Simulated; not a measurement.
**Si2NH5F (SMILES F[SiH2]N[SiH2]) at U-revPBE/6-31G(d) (spherical functions)**

Aim: the vertical doublet–quartet gap of Si2NH5F at U-revPBE/6-31G* (spherical functions), from 2 runs. 

The calculation is run with an electronic-structure code.

74 further runs of the same task are left out: 74 set aside as unsound or not needed.

## Step 1: The structure to begin with

The species is Si2NH5F (9 atoms), meant as a doublet with charge 0. SMILES: `F[SiH2]N[SiH2]`. Geometry: relaxed at PBE0-D4/def2-TZVP. This is one conformer, not always the lowest.

Bond lengths: F1–Si2 1.600 Å, Si2–N3 1.712 Å, N3–Si4 1.736 Å, Si2–H5 1.480 Å, Si2–H6 1.477 Å, N3–H7 1.012 Å, Si4–H8 1.489 Å, Si4–H9 1.494 Å. Some angles: F1–Si2–N3 112.4°, Si2–N3–Si4 128.4°, F1–Si2–H5 106.1°, F1–Si2–H6 106.9°, N3–Si2–H5 109.2°, N3–Si2–H6 108.5°, Si2–N3–H7 115.7°, Si4–N3–H7 115.2°, N3–Si4–H8 106.6°, N3–Si4–H9 109.5°.

## Step 2: The energy at U-revPBE/6-31G(d) (spherical functions)

File in.yaml:

```yaml
crystal:
  periodic: [false, false, false]
  atoms:
    - {symbol: F, position_ang: [-1.778200, 1.208900, -1.181800]}
    - {symbol: Si, position_ang: [-0.288000, 1.123600, -0.604900]}
    - {symbol: "N", position_ang: [0.241500, -0.491400, -0.403000]}
    - {symbol: Si, position_ang: [0.023600, -1.533600, 0.967900]}
    - {symbol: H, position_ang: [0.576300, 1.799100, -1.598800]}
    - {symbol: H, position_ang: [-0.302800, 1.779800, 0.718800]}
    - {symbol: H, position_ang: [0.600400, -0.942200, -1.234500]}
    - {symbol: H, position_ang: [-0.246300, -0.650000, 2.136200]}
    - {symbol: H, position_ang: [1.261800, -2.340700, 1.182700]}
basis:
  gaussian:
    orbitals: 6-31G_st_-spherical.json
magnetization:
  spin_polarized: true
  initial_magnetization: 1
hamiltonian:
  xc: {name: revPBE}
accuracy: high
output: {orbitals: {seedname: orbitals}}
```

The basis set 6-31G* is read from a file made from the Basis Set Exchange's data (not shown).

Run with:

```console
dft run in.yaml --threads 1 --pin off --max-ram 3480MiB --events-out events.jsonl --progress --plain --runs-dir runs
```

The program printed:

```text
Warning: RAYON_NUM_THREADS=1 ignored (pool sized by the plan → 1); use --threads N
Functional definition: revPBE
  name "revPBE"
  parameter kappa = 1.245
  parameter beta = 0.06672455060314922
  exchange = pbe_x(kappa = kappa, mu = beta*pi^2/3)
  correlation = pbe_c(beta = beta)
1686 factors; integrals over basis functions are off by at most 3.6e-9 eV
mean field evaluation 1: about -20030.3374 eV, gradient 4.6e1 eV
mean field evaluation 2: about -19993.4989 eV, gradient 9.0e1 eV
mean field evaluation 4: about -20038.4471 eV, gradient 9.3e0 eV
mean field evaluation 8: about -20038.7155 eV, gradient 3.7e-1 eV
mean field evaluation 16: about -20038.7163 eV, gradient 1.4e-4 eV
mean field -20038.71633191 eV, -736.4092424678 hartree, gradient 4.8e-8 eV, S^2 0.751444; 0 other end points of the search recorded, 0 dependent functions left out
reference -20038.71633701 eV, -736.4092426554 hartree; 25, 24 occupied and 49, 50 virtual orbitals, 1686 factors
Total energy: -20038.71633701 eV, -736.4092426554 hartree
```

It took 10 s on 1 thread of Arm Neoverse V2, shared host; peak memory 0.27 GiB.

## Step 3: The quartet, same level

File input.yaml:

```yaml
crystal:
  periodic: [false, false, false]
  atoms:
    - {symbol: F, position_ang: [-1.778200, 1.208900, -1.181800]}
    - {symbol: Si, position_ang: [-0.288000, 1.123600, -0.604900]}
    - {symbol: N, position_ang: [0.241500, -0.491400, -0.403000]}
    - {symbol: Si, position_ang: [0.023600, -1.533600, 0.967900]}
    - {symbol: H, position_ang: [0.576300, 1.799100, -1.598800]}
    - {symbol: H, position_ang: [-0.302800, 1.779800, 0.718800]}
    - {symbol: H, position_ang: [0.600400, -0.942200, -1.234500]}
    - {symbol: H, position_ang: [-0.246300, -0.650000, 2.136200]}
    - {symbol: H, position_ang: [1.261800, -2.340700, 1.182700]}
basis:
  gaussian:
    orbitals: 6-31G_st_-spherical.json
output:
  orbitals: {seedname: orbitals}
hamiltonian:
  xc: {name: revPBE}
magnetization:
  spin_polarized: true
  initial_magnetization: 3
accuracy: high
```

The basis set 6-31G* is read from a file made from the Basis Set Exchange's data (not shown).

Run with:

```console
dft run input.yaml --threads 1 --pin off --max-ram 3480MiB --events-out events.jsonl --progress --plain --runs-dir runs
```

The program printed, shortened:

```text
Warning: RAYON_NUM_THREADS=1 ignored (pool sized by the plan → 1); use --threads N
[... 6 set-up lines as earlier in the session ...]
1685 factors; integrals over basis functions are off by at most 3.8e-9 eV
mean field evaluation 1: about -20020.2955 eV, gradient 4.9e1 eV
mean field evaluation 2: about -19952.3521 eV, gradient 1.1e2 eV
mean field evaluation 4: about -20024.7091 eV, gradient 3.4e1 eV
mean field evaluation 8: about -20031.9132 eV, gradient 3.4e0 eV
mean field evaluation 16: about -20031.9670 eV, gradient 4.4e-3 eV
mean field evaluation 32: about -20030.2658 eV, gradient 7.6e0 eV
mean field evaluation 64: about -20031.8020 eV, gradient 4.3e0 eV
mean field -20031.96697404 eV, -736.1612081413 hartree, gradient 9.7e-8 eV, S^2 3.753896; 6 other end points of the search recorded, 0 dependent functions left out
reference -20031.96697950 eV, -736.1612083418 hartree; 26, 23 occupied and 48, 51 virtual orbitals, 1685 factors
Total energy: -20031.96697950 eV, -736.1612083418 hartree
```

It took 17 s on 1 thread of Arm Neoverse V2, shared host; peak memory 0.26 GiB.

## Step 4: What came out

At U-revPBE/6-31G* (spherical functions):

| quantity | value |
| --- | --- |
| doublet: total energy | -736.40924 Eh |
| doublet: HOMO energy (highest over α and β) | -4.51 eV |
| doublet: LUMO energy (lowest over α and β) | -2.83 eV |
| doublet: ⟨S²⟩ | 0.751 |
| quartet: total energy | -736.16121 Eh |
| quartet: HOMO energy (highest over α and β) | -1.31 eV |
| quartet: ⟨S²⟩ | 3.754 |
| vertical energy of the quartet above the doublet | 6.749 eV |

In words: At this shape the quartet lies 6.75 eV (651 kJ/mol) above the doublet.
